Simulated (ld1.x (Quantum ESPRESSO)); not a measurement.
# Pseudopotential generation for Tm: PAW, PBEsol

Aim: build the potential from the settings below, then test how well it stands in for the atom: other configurations, scattering, ghost states and the plane-wave cutoff that it needs.

Program: ld1.x (Quantum ESPRESSO) 7.5. Reference atom: PBEsol, scalar-relativistic, spherical and spin-unpolarised. All values are calculated.

**1. The atom and the settings**

Typed settings, in words:

* element: thulium (Tm, Z = 69)
* type: PAW
* frozen core: [Kr] 4d10
* valence charge: 23
* reference configuration: 4f12 5s2 5p6 5d0 6s0 6p0 (charge +3)
* partial waves: 5s (bound): rcut 1.55, rcutus 1.95 bohr; 6s (bound, empty): rcut 1.55, rcutus 1.95 bohr; 5p (bound): rcut 1.80, rcutus 2.00 bohr; 6p (bound, empty): rcut 1.80, rcutus 2.00 bohr; 5d (bound, empty): rcut 2.40, rcutus 3.05 bohr; 5d channel at 0.4 Ry: rcut 2.40, rcutus 3.05 bohr; 4f (bound): rcut 0.95, rcutus 1.35 bohr; 4f channel at -2.15 Ry: rcut 0.95, rcutus 1.35 bohr
* local potential: all-electron potential smoothed inside 2.05 bohr (lloc = -1)
* core correction: a·sin(br)/r model core inside 1.15 bohr
* augmentation charge: PSQ, inside the norm-conserving radii

**2. Generation**

Tm.in

```
 &input
   title='Tm', zed=69., rel=1, dft='PBESOL', iswitch=3,
   config='[Xe] 4f12 5d0 6s0 6p0',
   nld=4, rlderiv=3.30, eminld=-8.0, emaxld=5.0, deld=0.04
 /
 &inputp
   pseudotype=3, lpaw=.true., tm=.true., lloc=-1, rcloc=2.05,
   nlcc=.true., rcore=1.15,
   which_augfun='PSQ', rmatch_augfun_nc=.true.,
   file_pseudopw='Tm.UPF', file_wfcaegen='ae.wfc', file_wfcncgen='nc.wfc', file_beta='beta', file_chi='chi', file_wfcusgen='us.wfc'
 /
8
5S  1  0   2.00   0.00  1.55  1.95  0.0
6S  2  0   0.00   0.00  1.55  1.95  0.0
5P  2  1   6.00   0.00  1.80  2.00  0.0
6P  3  1   0.00   0.00  1.80  2.00  0.0
5D  3  2   0.00   0.00  2.40  3.05  0.0
5D  3  2   0.00   0.40  2.40  3.05  0.0
4F  4  3  12.00   0.00  0.95  1.35  0.0
4F  4  3   0.00  -2.15  0.95  1.35  0.0
 &test
   configts(1)='4f12 5s2 5p6 5d0 6s0 6p0'
 /
```

Started as:

```bash
$ ld1.x < Tm.in > Tm.out
```

What the program wrote to Tm.out (without the banner and most projector matrices):

```text
     Program LD1 v.7.5
     --------------------------- All-electron run ----------------------------

     Tm
     scalar relativistic calculation

     atomic number is 69.00
     dft =PBESOL   lsd =0 sic =0 latt =0  beta=0.20 tr2=1.0E-14
     Exchange-correlation= PBESOL
                           (   1   4  10   8   0   0   0)
     mesh =1269 r(mesh) = 101.07810 a.u. xmin = -7.00 dx = 0.01250
     1 Ry =  13.60569312 eV, c = 137.03599908

     n l     nl                  e(Ry)          e(Ha)          e(eV)
     1 0     1S 1( 2.00)     -4358.5986     -2179.2993    -59301.7545
     2 0     2S 1( 2.00)      -737.4378      -368.7189    -10033.3526
     2 1     2P 1( 6.00)      -651.4299      -325.7149     -8863.1552
     3 0     3S 1( 2.00)      -167.6712       -83.8356     -2281.2826
     3 1     3P 1( 6.00)      -141.6332       -70.8166     -1927.0184
     4 0     4S 1( 2.00)       -35.0047       -17.5023      -476.2630
     4 1     4P 1( 6.00)       -26.4407       -13.2204      -359.7441
     3 2     3D 1(10.00)      -109.4848       -54.7424     -1489.6159
     5 0     5S 1( 2.00)        -6.1687        -3.0843       -83.9289
     5 1     5P 1( 6.00)        -4.1371        -2.0686       -56.2888
     4 2     4D 1(10.00)       -15.0720        -7.5360      -205.0649
     4 3     4F 1(12.00)        -2.6306        -1.3153       -35.7915
     5 2     5D 1( 0.00)        -1.8358        -0.9179       -24.9778
     6 0     6S 1( 0.00)        -1.7460        -0.8730       -23.7550
     6 1     6P 1( 0.00)        -1.3006        -0.6503       -17.6959

     final scf error:  7.2E-15 reached in  21 iterations

     Etot =  -27123.085688 Ry,  -13561.542844 Ha, -369028.380419 eV

     Ekin =   29483.414008 Ry,   14741.707004 Ha,  401142.283216 eV
     Encl =  -66518.419793 Ry,  -33259.209896 Ha, -905029.206726 eV
     Eh   =   10471.557637 Ry,    5235.778818 Ha,  142472.799727 eV
     Exc  =    -559.637540 Ry,    -279.818770 Ha,   -7614.256636 eV

     normalization and overlap integrals

     s(1S/1S) =  1.000000  <r> =   0.0200  <r2> =    0.0005  r(max) =   0.0126
     s(2S/2S) =  1.000000  <r> =   0.0849  <r2> =    0.0085  r(max) =   0.0718
     s(2P/2P) =  1.000000  <r> =   0.0754  <r2> =    0.0069  r(max) =   0.0588
     s(3S/3S) =  1.000000  <r> =   0.2210  <r2> =    0.0558  r(max) =   0.2026
     s(3P/3P) =  1.000000  <r> =   0.2204  <r2> =    0.0563  r(max) =   0.2001
     s(4S/4S) =  1.000000  <r> =   0.4976  <r2> =    0.2795  r(max) =   0.4623
     s(4P/4P) =  1.000000  <r> =   0.5280  <r2> =    0.3172  r(max) =   0.4860
     s(3D/3D) =  1.000000  <r> =   0.1999  <r2> =    0.0469  r(max) =   0.1638
     s(5S/5S) =  1.000000  <r> =   1.2067  <r2> =    1.6365  r(max) =   1.0815
     s(5P/5P) =  1.000000  <r> =   1.4099  <r2> =    2.2497  r(max) =   1.2256
     s(4D/4D) =  1.000000  <r> =   0.5703  <r2> =    0.3775  r(max) =   0.4983
     s(4F/4F) =  1.000000  <r> =   0.7486  <r2> =    0.7313  r(max) =   0.4921
     s(5D/5D) =  1.000000  <r> =   2.0554  <r2> =    4.8781  r(max) =   1.6751
     s(6S/6S) =  1.000000  <r> =   2.9236  <r2> =    9.5224  r(max) =   2.6936
     s(6P/6P) =  1.000000  <r> =   3.5047  <r2> =   13.7097  r(max) =   3.2492

     ------------------------ End of All-electron run ------------------------

     --------------------- Generating PAW atomic setup --------------------

      Generating local potential from pseudized AE potential:
      Matching radius rcloc =   2.0500

      Local pseudo, rcloc= 2.046 Estimated cut-off energy=     5.55 Ry

      Computing core charge for nlcc:

       r > 1.15 : true rho core
       r < 1.15 : rho core = a sin(br)/r    a=   3.46  b=   2.45

      Integrated core pseudo-charge :   1.90
      Wfc-us  5S rcutus= 1.946  Estimated cut-off energy=    14.61 Ry
      Wfc-us  6S rcutus= 1.946  Estimated cut-off energy=    29.73 Ry
      Wfc-us  5P rcutus= 1.995  Estimated cut-off energy=    21.06 Ry
      Wfc-us  6P rcutus= 1.995  Estimated cut-off energy=    38.11 Ry
      Wfc-us  5D rcutus= 3.052  Estimated cut-off energy=    12.85 Ry
      Wfc-us  5D rcutus= 3.052  Estimated cut-off energy=    11.60 Ry
      Wfc-us  4F rcutus= 1.338  Estimated cut-off energy=    89.51 Ry
      Wfc-us  4F rcutus= 1.338  Estimated cut-off energy=   100.32 Ry

     Required augmentation: PSQ   radius:    3.050000

     Q pseudized with Bessel functions
     Expected ecutrho=     609.1135 due to l1=  3   l2=  3

     Estimated PAW energy = -934.433962 Ryd

     The PAW screened D coefficients
     5.56365     3.83366     0.00000     0.00000     0.00000     0.00000
     0.00000     0.00000
     3.83366     2.17606     0.00000     0.00000     0.00000     0.00000
     0.00000     0.00000
     0.00000     0.00000     0.44667     0.71991     0.00000     0.00000
     0.00000     0.00000
     0.00000     0.00000     0.71991     0.33924     0.00000     0.00000
     0.00000     0.00000
     0.00000     0.00000     0.00000     0.00000    -0.65753    -0.36501
     0.00000     0.00000
     0.00000     0.00000     0.00000     0.00000    -0.36501     0.14533
     0.00000     0.00000
     0.00000     0.00000     0.00000     0.00000     0.00000     0.00000
    -5.10371    -2.59194
     0.00000     0.00000     0.00000     0.00000     0.00000     0.00000
    -2.59194    -1.32037

     The PAW descreened D coefficients (US)
    -1.36805    -4.89083     0.00000     0.00000     0.00000     0.00000
     0.00000     0.00000
    -4.89083    -1.68186     0.00000     0.00000     0.00000     0.00000
     0.00000     0.00000
     0.00000     0.00000    -0.56942    -4.24464     0.00000     0.00000
     0.00000     0.00000
     0.00000     0.00000    -4.24464    -1.48272     0.00000     0.00000
     0.00000     0.00000
     0.00000     0.00000     0.00000     0.00000     0.91191     1.62518
     0.00000     0.00000
     0.00000     0.00000     0.00000     0.00000     1.62518     2.08001
     0.00000     0.00000
     0.00000     0.00000     0.00000     0.00000     0.00000     0.00000
     3.52771     2.16122
     0.00000     0.00000     0.00000     0.00000     0.00000     0.00000
     2.16122     1.29880

     ------------------- End of pseudopotential generation -------------------

     [... the all-electron block is printed once more ...]


     Computing logarithmic derivative in   3.31071
     Computing logarithmic derivative in   3.31071
     Computing the partial wave expansion
     R is outside the sphere for l=    0 j= 0.00
     R is outside the sphere for l=    0 j= 0.00
     R is outside the sphere for l=    1 j= 0.00
     R is outside the sphere for l=    1 j= 0.00
     R is outside the sphere for l=    2 j= 0.00
     R is outside the sphere for l=    2 j= 0.00
     R is outside the sphere for l=    3 j= 0.00
     R is outside the sphere for l=    3 j= 0.00

     ---------------------- Testing the pseudopotential ----------------------

     Tm
     scalar relativistic calculation

     atomic number is 69.00   valence charge is 23.00
     dft = SLA  PW   PSX  PSC   lsd =0 sic =0 latt =0  beta=0.20 tr2=1.0E-14
     mesh =1269 r(mesh) = 101.07810 xmin = -7.00 dx = 0.01250

     n l     nl             e AE (Ry)        e PS (Ry)    De AE-PS (Ry)
     4 3     4F   1(12.00)       -2.63062       -2.63063        0.00000
     1 0     5S   1( 2.00)       -6.16866       -6.16866       -0.00000
     2 1     5P   1( 6.00)       -4.13715       -4.13715        0.00000
     3 2     5D   1( 0.00)       -1.83583       -1.83583        0.00000
     2 0     6S   1( 0.00)       -1.74596       -1.74596       -0.00000
     3 1     6P   1( 0.00)       -1.30062       -1.30062       -0.00001

     eps = 6.4E-15  iter = 15

     Etot =  -27123.085688 Ry,  -13561.542844 Ha, -369028.380419 eV
     Etotps =  -934.433965 Ry,    -467.216983 Ha,  -12713.621777 eV

     Ekin =     794.591142 Ry,     397.295571 Ha,   10810.963234 eV
     Encl =   -1544.019580 Ry,    -772.009790 Ha,  -21007.456581 eV
     Ehrt =     374.632009 Ry,     187.316005 Ha,    5097.128154 eV
     Ecxc =    -559.637537 Ry,    -279.818768 Ha,   -7614.256584 eV
     (Ecc =      -2.125291 Ry,      -1.062645 Ha,     -28.916056 eV)

     ---------------------- End of pseudopotential test ----------------------
```

Run time: 1.4 s. Hardware: 1 thread of Neoverse-V1, shared host. (Generation and the later configuration tests together.)

All-electron and pseudo partial waves u(r) = r·R(r), from the program's wave files:

```
r (bohr)    5d AE   5d PS
   0.152   0.1949  0.0011
   0.305  -0.1920  0.0089
   0.458  -0.3220  0.0290
   0.610  -0.1600  0.0648
   0.762   0.0879  0.1177
   0.915   0.3194  0.1868
   1.068   0.5000  0.2677
   1.220   0.6260  0.3539
   1.372   0.7057  0.4390
   1.525   0.7479  0.5165
   1.678   0.7610  0.5794
   1.830   0.7522  0.6230
   1.982   0.7278  0.6454
   2.135   0.6924  0.6468
   2.288   0.6503  0.6295
   2.440   0.6046  0.5977
   2.592   0.5575  0.5564
   2.745   0.5100  0.5103
   2.898   0.4635  0.4637
   3.050   0.4191  0.4191
   3.202   0.3769  0.3769
   3.355   0.3370  0.3370
   3.508   0.2998  0.2998
   3.660   0.2659  0.2659
   3.812   0.2349  0.2349
   3.965   0.2066  0.2066
```

**3. Configuration tests**

Tm.test.in

```
 &input
   title='Tm', zed=69., rel=1, dft='PBESOL', iswitch=2,
   config='[Xe] 4f12 5d0 6s0 6p0'
 /
 &test
   file_pseudo='Tm.UPF', nconf=8,
   configts(1)='4f12 5s2 5p6 5d0 6s0 6p0',
   configts(2)='4f13 5s2 5p6 5d0 6s2 6p0',
   configts(3)='4f13 5s2 5p6 5d0 6s1 6p0',
   configts(4)='4f13 5s2 5p6 5d0 6s0 6p0',
   configts(5)='4f14 5s2 5p6 5d0 6s0 6p0',
   configts(6)='4f12 5s2 5p6 5d0 6s2 6p0',
   configts(7)='4f11 5s2 5p6 5d0 6s0 6p0',
   configts(8)='4f12 5s2 5p6 5d1 6s2 6p0'
 /
```

Started as:

```bash
$ ld1.x < Tm.test.in > Tm.test.out
```

Tm.test.out, the pseudopotential blocks:

```text
     ---------------------- Testing the pseudopotential ----------------------

     Tm
     scalar relativistic calculation

     atomic number is 69.00   valence charge is 23.00
     dft =SLA  PW   PSX  PSC   lsd =0 sic =0 latt =0  beta=0.20 tr2=1.0E-14
     mesh =1269 r(mesh) = 101.07810 xmin = -7.00 dx = 0.01250

     n l     nl             e AE (Ry)        e PS (Ry)    De AE-PS (Ry)
     4 3     4F   1(12.00)       -2.63062       -2.63063        0.00000
     1 0     5S   1( 2.00)       -6.16866       -6.16866       -0.00000
     2 1     5P   1( 6.00)       -4.13715       -4.13715        0.00000
     3 2     5D   1( 0.00)       -1.83583       -1.83583        0.00000
     2 0     6S   1( 0.00)       -1.74596       -1.74596       -0.00000
     3 1     6P   1( 0.00)       -1.30062       -1.30062       -0.00001

     eps = 7.4E-15  iter = 11

     Etot =  -27123.085688 Ry,  -13561.542844 Ha, -369028.380419 eV
     Etotps =  -934.433965 Ry,    -467.216983 Ha,  -12713.621775 eV

     Ekin =     794.591141 Ry,     397.295571 Ha,   10810.963229 eV
     Encl =   -1544.019579 Ry,    -772.009790 Ha,  -21007.456574 eV
     Ehrt =     374.632009 Ry,     187.316005 Ha,    5097.128153 eV
     Ecxc =    -559.637537 Ry,    -279.818768 Ha,   -7614.256584 eV
     (Ecc =      -2.125291 Ry,      -1.062645 Ha,     -28.916056 eV)

     ---------------------- End of pseudopotential test ----------------------
```

7 tests gave no usable energy difference (4f13 5s2 5p6 5d0 6s2 6p0; 4f13 5s2 5p6 5d0 6s1 6p0; 4f13 5s2 5p6 5d0 6s0 6p0; 4f14 5s2 5p6 5d0 6s0 6p0; others); the test run stopped with "negative rho".

**4. Scattering by logarithmic derivatives**

Taken from the files of the generation run. The phase is arctan(r·u′/u) with u = r·R, unwrapped, with energies in Ry. A pole is an energy at which the radial function vanishes at the test radius. The pseudo phase is shifted by a multiple of π to meet the all-electron one at the reference energy. Levels narrower than the energy grid can be missing from the poles. Left out: s, p, where the overlap operator is not positive , so their phases aren't trusted. The last column is the largest difference on the grid between −1 and +1 Ry.

| channel | radius (bohr) | reference (Ry) | poles AE | poles PS | window around the reference with phases within 0.05 rad (Ry) | largest difference near zero (rad) |
| --- | --- | --- | --- | --- | --- | --- |
| d | 3.31 | -1.84 | -1.59, 2.39 | -1.59, 2.17 | below 2.8 | 0.007 |
| f | 3.31 | -2.63 | -2.62, 0.89 | -2.62, 0.90 | below 2.4 | 0.002 |

Phases (rad) along the scan:

```
E (Ry)    d AE    d PS    f AE    f PS
 -8.00   1.452   1.452   1.458   1.458
 -7.52   1.447   1.447   1.453   1.453
 -7.04   1.442   1.442   1.449   1.449
 -6.56   1.436   1.435   1.444   1.444
 -6.08   1.429   1.428   1.438   1.438
 -5.60   1.420   1.420   1.431   1.431
 -5.12   1.410   1.409   1.424   1.424
 -4.64   1.398   1.397   1.415   1.415
 -4.16   1.381   1.380   1.404   1.404
 -3.68   1.359   1.357   1.390   1.390
 -3.20   1.324   1.322   1.371   1.371
 -2.72   1.258   1.255   1.332   1.332
 -2.24   1.016   1.012  -1.821  -1.821
 -1.76  -1.376  -1.377  -1.877  -1.877
 -1.28  -1.717  -1.719  -1.983  -1.983
 -0.80  -1.866  -1.870  -2.281  -2.281
 -0.32  -2.126  -2.132  -3.598  -3.596
  0.16  -3.123  -3.127  -4.445  -4.444
  0.64  -4.237  -4.239  -4.653  -4.651
  1.12  -4.510  -4.516  -4.758  -4.756
  1.60  -4.619  -4.630  -4.849  -4.846
  2.08  -4.682  -4.701  -4.986  -4.974
  2.56  -4.728  -4.762  -5.403  -5.331
  3.04  -4.769  -4.837  -7.064  -6.904
  3.52  -4.815  -4.987  -7.581  -7.544
  4.00  -4.877  -5.808  -7.718  -7.699
  4.48  -4.990  -7.441  -7.784  -7.770
  4.96  -5.332  -7.673  -7.828  -7.815
```

**5. Cutoff and ghost test in a Bessel basis**

This step uses the generator's waves and projectors in a separate script. Basis: spherical Bessel functions vanishing at 20 bohr, q² up to the cutoff; potential fixed at the reference.

No cutoffs are read. The overlap operator is not positive in s, p (lowest eigenvalue -0.745), so the test is not defined there. The ghost test is not conclusive.

**6. Results**

| quantity | value |
| --- | --- |
| cutoffs | not determined |
| bound ghosts | not determined |
| configuration tests | no usable energy difference |
| largest phase difference near zero energy, channels read | 0.007 rad |
| lowest eigenvalue of the overlap (Bessel basis) | -0.745 (p) |
| density cutoff estimated by the generator | 609 Ry |

In words: The overlap operator is not positive definite in s, p, so a plane-wave run would break down once the basis is large enough. The test run broke off, so later configurations gave nothing; no test gave an energy difference. No cutoffs are read. Ghosts could not be judged. Near zero energy the phases of the channels with partial waves that could be evaluated agree within 0.007 rad. All of this concerns the isolated atom, not yet a solid.
